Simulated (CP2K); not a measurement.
# HfN3H6F (SMILES [NH2][Hf]([NH2])([NH2])[F]): IPEA1-xTB, part 2 of 2

CP2K 2026.2.

### 3 The distorted shape, same level

molecule.pdb reads:

```
HETATM    1 N    MOL A   1      -1.470   0.973  -0.356  1.00  0.00           N
HETATM    2 Hf   MOL A   1       0.414   0.310  -0.043  1.00  0.00          HF
HETATM    3 N    MOL A   1       0.440  -0.716   1.707  1.00  0.00           N
HETATM    4 N    MOL A   1       1.324  -0.689  -1.551  1.00  0.00           N
HETATM    5 F    MOL A   1       1.356   1.978  -0.163  1.00  0.00           F
HETATM    6 H    MOL A   1      -2.181   0.842   0.366  1.00  0.00           H
HETATM    7 H    MOL A   1      -1.437   1.982  -0.530  1.00  0.00           H
HETATM    8 H    MOL A   1       1.127  -1.458   1.847  1.00  0.00           H
HETATM    9 H    MOL A   1      -0.596  -1.133   2.210  1.00  0.00           H
HETATM   10 H    MOL A   1       1.843  -0.029  -2.136  1.00  0.00           H
HETATM   11 H    MOL A   1       0.906  -1.365  -2.191  1.00  0.00           H
END
```

calc.inp reads:

```
&GLOBAL
   PROJECT calc
   RUN_TYPE ENERGY
   PRINT_LEVEL MEDIUM
&END GLOBAL

&FORCE_EVAL
   METHOD Quickstep
   &DFT
      &QS
         METHOD XTB
         EPS_DEFAULT 1.0E-10
         &XTB
            GFN_TYPE TBLITE
            &TBLITE
               METHOD IPEA1
            &END TBLITE
            CHECK_ATOMIC_CHARGES F
         &END XTB
      &END QS
      &POISSON
         PERIODIC NONE
         POISSON_SOLVER ANALYTIC
      &END POISSON
      &SCF
         SCF_GUESS ATOMIC
         EPS_SCF 1.0E-06
         MAX_SCF 150
         ADDED_MOS 2
         &DIAGONALIZATION
            ALGORITHM STANDARD
         &END DIAGONALIZATION
         &MIXING
            METHOD DIRECT_P_MIXING
            ALPHA 0.4
         &END MIXING
         &SMEAR ON
            METHOD FERMI_DIRAC
            ELECTRONIC_TEMPERATURE [K] 300
         &END SMEAR
      &END SCF
      &PRINT
         &MOMENTS
            PERIODIC F
            REFERENCE COM
            MAX_MOMENT 1
         &END MOMENTS
         &MO ON
            ENERGIES T
            OCCUPATION_NUMBERS T
            NDIGITS 6
            &EACH
               QS_SCF 0
            &END EACH
            ADD_LAST NUMERIC
         &END MO
         &HIRSHFELD OFF
         &END HIRSHFELD
      &END PRINT
   &END DFT
   &SUBSYS
      &CELL
         ABC 16 15.4 16.4
         PERIODIC NONE
      &END CELL
      &TOPOLOGY
         COORD_FILE_NAME molecule.pdb
         COORD_FILE_FORMAT PDB
         CONN_FILE_FORMAT OFF
         &CENTER_COORDINATES
         &END CENTER_COORDINATES
      &END TOPOLOGY
   &END SUBSYS
&END FORCE_EVAL
```

Launch:

```
$ OMP_NUM_THREADS=1 cp2k.psmp -i calc.inp -o calc.out
```

The program printed:

```text
CP2K| version string:                                       CP2K version 2026.2
 CP2K| Input file name                                                  calc.inp

 GLOBAL| Basis set file name                                           BASIS_SET
 GLOBAL| Potential file name                                           POTENTIAL
 GLOBAL| Coordinate file name                                       molecule.pdb
 GLOBAL| Method name                                                        CP2K
 GLOBAL| Project name                                                       calc
 GLOBAL| Run type                                                         ENERGY
 GLOBAL| FFT library                                                       FFTW3
 GLOBAL| Diagonalization library                                       ScaLAPACK
 GLOBAL| Global print level                                               MEDIUM
 GLOBAL| Total number of message passing processes                             1
 GLOBAL| Number of threads for this process                                    1
 GLOBAL| CPU model name                                                  UNKNOWN

 CELL| Volume [angstrom^3]:                                          4040.960000
 CELL| Vector a [angstrom]:      16.000     0.000     0.000   |a| =    16.000000
 CELL| Vector b [angstrom]:       0.000    15.400     0.000   |b| =    15.400000
 CELL| Vector c [angstrom]:       0.000     0.000    16.400   |c| =    16.400000
 CELL| Angle (b,c), alpha [degree]:                                    90.000000
 CELL| Angle (a,c), beta  [degree]:                                    90.000000
 CELL| Angle (a,b), gamma [degree]:                                    90.000000
 CELL| Numerically orthorhombic:                                             YES
 CELL| Periodicity                                                          NONE

                  #####   #####        #     #   #     #       #
                 #     # #     #      #    ##### #     #   # #####  ####
                 #     # #           #       #   ###   #       #   #    #
                 #     #  #####     #        #   #  #  #   #   #   ######
                 #   # #       #   #         #   #   # #   #   #   #
                 #    #  #     #  #          #   #  #  # # #   #    #   #
                  #### #  #####  #           #   ###   ##  #   #     ###

                                   IPEA1-xTB
                                 Version 0.0

 xTB| Parameter file                                             xTB1_parameters
 xTB| Basis expansion STO-NG                                                   6
 xTB| Basis expansion STO-NG for Hydrogen                                      4
 xTB| Repulsive pair potential accuracy                               0.1000E-09
 xTB| Repulsive enhancement factor                                      0.000000
 xTB| Halogen interaction potential                                            T
 xTB| Halogen interaction potential cutoff radius                         20.000
 xTB| Nonbonded interactions                                                   F
 xTB| vdW potential type:                                              DFTD3(BJ)
 xTB| D3 Dispersion: Parameter                                         dftd3.dat
 xTB| Huckel constants ks kp kd                        1.850     2.250     2.000
 xTB| Huckel constants ksp k2sh                                  2.080     2.850
 xTB| Mataga-Nishimoto exponent                                            2.000
 xTB| Repulsion potential exponent                                         1.500
 xTB| Coordination number scaling kcn(s) kcn(p) kc     0.006    -0.003    -0.005
 xTB| Electronegativity scaling                                           -0.007
 xTB| Halogen potential scaling kxr kx2                          1.300     0.440
 xTB| SCC mixer:                                                       AUTO
 xTB| tblite accuracy:                                                 1.000E+00
 xTB| tblite SCC mixer damping:                                            0.400
 xTB| tblite SCC mixer iterations:                                           250
 xTB| tblite SCC mixer memory:                                               250
 xTB| tblite SCC mixer solver:                                         GVD
 xTB| tblite SCC mixer omega0:                                         1.000E-02
 xTB| tblite SCC mixer min weight:                                     1.000E+00
 xTB| tblite SCC mixer max weight:                                     1.000E+05
 xTB| tblite SCC mixer weight factor:                                  1.000E-02

 ATOMIC KIND INFORMATION

  1. Atomic kind: N                                     Number of atoms:       3

     Orbital Basis Set                                                 N _STO-9G

       Number of orbital shell sets:                                           3
       Number of orbital shells:                                               3
       Number of primitive Cartesian functions:                               21
       Number of Cartesian basis functions:                                    5
       Number of spherical basis functions:                                    5
       Norm type:                                                              3

     AE Potential information for                                       Nitrogen
       Gaussian exponent of the core charge distribution:               3.555556
       Electronic configuration (s p d ...):                       2   3   0   0

  2. Atomic kind: HF                                    Number of atoms:       1

[... 114 lines left out ...]
  Step     Update method      Time    Convergence         Total energy    Change
[... 54 lines left out ...]
    54 TBLite/Diag 0.40E+00    0.0     0.00000153       -21.3400204329 -4.31E-08
    55 TBLite/Diag 0.40E+00    0.0     0.00000185       -21.3400203290  1.04E-07
    56 TBLite/Diag 0.40E+00    0.0     0.00000027       -21.3400203407 -1.18E-08

  *** SCF run converged in    56 steps ***

  Core Hamiltonian energy:                                    -21.73234326026842
  Repulsive potential energy:                                   0.17409601395586
  Electrostatic energy:                                         0.22126348323604
  Self-consistent dispersion energy:                            0.00000000000000
  Non-self consistent dispersion energy:                       -0.00303657766457
  Correction for halogen bonding:                               0.00000000000000
  Electronic entropic energy:                                  -0.00000000000000
  Fermi energy:                                                -0.30919840282217

  Total energy:                                               -21.34002034074109
  Total energy (extrapolated to T->0):                        -21.34002034074109

 MULLIKEN POPULATION ANALYSIS

  # Atom   Element   Kind        Atomic population                    Net charge
       1     N          1                 5.457059                     -0.457059
       3     N          1                 5.446843                     -0.446843
       4     N          1                 5.457552                     -0.457552
[... 7 lines of this table left out ...]
      11     H          4                 0.862172                      0.137828
 # Total charge                          32.000000                      0.000000

 TB_DIPOLE| Dipole type                                             non-periodic
 TB_DIPOLE| Ref. Point [Bohr]      16.23316955      14.71522456      15.36998057
 TB_DIPOLE| Moment [a.u.]          -0.69037135      -1.00428383       0.08440653
 TB_DIPOLE| Moment [Debye]         -1.75474878      -2.55263464       0.21453998
 TB_DIPOLE| Derivative [a.u.]       0.00000000       0.00000000       0.00000000

 MO| EIGENVALUES AND OCCUPATION NUMBERS
 MO|
 MO|  Index      Eigenvalue [a.u.]        Eigenvalue [eV]             Occupation
 MO|      1              -0.919969             -25.033628               2.000000
 MO|      2              -0.879705             -23.937990               2.000000
 MO|      3              -0.866830             -23.587646               2.000000
[... 37 lines of this table left out ...]
 MO|     41              15.892507             432.457110               0.000000
 MO| Sum:                                                              32.000000
 MO| E(Fermi):           -0.309198 a.u.         -8.413716 eV
 MO| Band gap:            0.092023 a.u.          2.504070 eV

 ENERGY| Total FORCE_EVAL ( QS ) energy [hartree]            -21.340020340741091

 MEMORY| Estimated peak process memory [MiB]                                 143

 -------------------------------------------------------------------------------
 ----                             MULTIGRID INFO                            ----
 -------------------------------------------------------------------------------
 total grid count     :          4830              cutoff [a.u.]            1.00

 -------------------------------------------------------------------------------
 -                                                                             -
 -                                T I M I N G                                  -
 -                                                                             -
 -------------------------------------------------------------------------------
 SUBROUTINE                       CALLS  ASD         SELF TIME        TOTAL TIME
                                MAXIMUM       AVERAGE  MAXIMUM  AVERAGE  MAXIMUM
 CP2K                                 1  1.0    0.002    0.002    0.083    0.083
 qs_energies                          1  2.0    0.000    0.000    0.074    0.074
 scf_env_do_scf                       1  3.0    0.000    0.000    0.071    0.071
 scf_env_do_scf_inner_loop           56  4.0    0.003    0.003    0.071    0.071
 qs_scf_new_mos                      56  5.0    0.000    0.000    0.059    0.059
 calculate_dm_sparse                 57  6.0    0.000    0.000    0.029    0.029
 cp_dbcsr_plus_fm_fm_t               57  7.0    0.000    0.000    0.029    0.029
 dbcsr_multiply_generic              57  8.0    0.001    0.001    0.021    0.021
 eigensolver                         57  6.0    0.002    0.002    0.013    0.013
 copy_dbcsr_to_fm                   113  6.5    0.001    0.001    0.012    0.012
 make_m2s                           114  9.0    0.001    0.001    0.011    0.011
 dbcsr_complete_redistribute        227  8.2    0.007    0.007    0.011    0.011
 qs_diis_b_step                      55  6.0    0.000    0.000    0.010    0.010
 cp_fm_syevd                         57  7.0    0.010    0.010    0.010    0.010
 copy_fm_to_dbcsr                   114  8.0    0.000    0.000    0.007    0.007
 -------------------------------------------------------------------------------

 -------------------------------------------------------------------------------
```

Run time: 0.28 s. Hardware: 1 thread of Arm Neoverse V2, shared host.

### 4 Summary of results

What follows sums up all 2 parts.

At IPEA1-xTB:

| quantity | value |
| --- | --- |
| first shape: total energy | -21.36160 Eh |
| first shape: dipole moment (from atomic charges alone) | 3.10 D |
| first shape: HOMO energy | -10.02 eV |
| first shape: LUMO energy | -7.51 eV |
| first shape: HOMO–LUMO gap | 2.51 eV |
| distorted shape: total energy | -21.34002 Eh |
| distorted shape: dipole moment (from atomic charges alone) | 3.11 D |
| distorted shape: HOMO energy | -10.04 eV |
| distorted shape: LUMO energy | -7.54 eV |
| distorted shape: HOMO–LUMO gap | 2.50 eV |
| energy change with the N3–H9 bond stretched from 1.020 to 1.225 Å | 0.587 eV |

In words: With the N3–H9 bond stretched from 1.020 to 1.225 Å the energy rises by 0.59 eV (56.7 kJ/mol). The first shape isn't relaxed at this level, so the change isn't measured from a minimum. The dipole (first shape) comes from point charges on the atoms alone, without atomic dipoles, so it is partial. The dipole (distorted shape) comes from point charges on the atoms alone, without atomic dipoles, so it is partial.
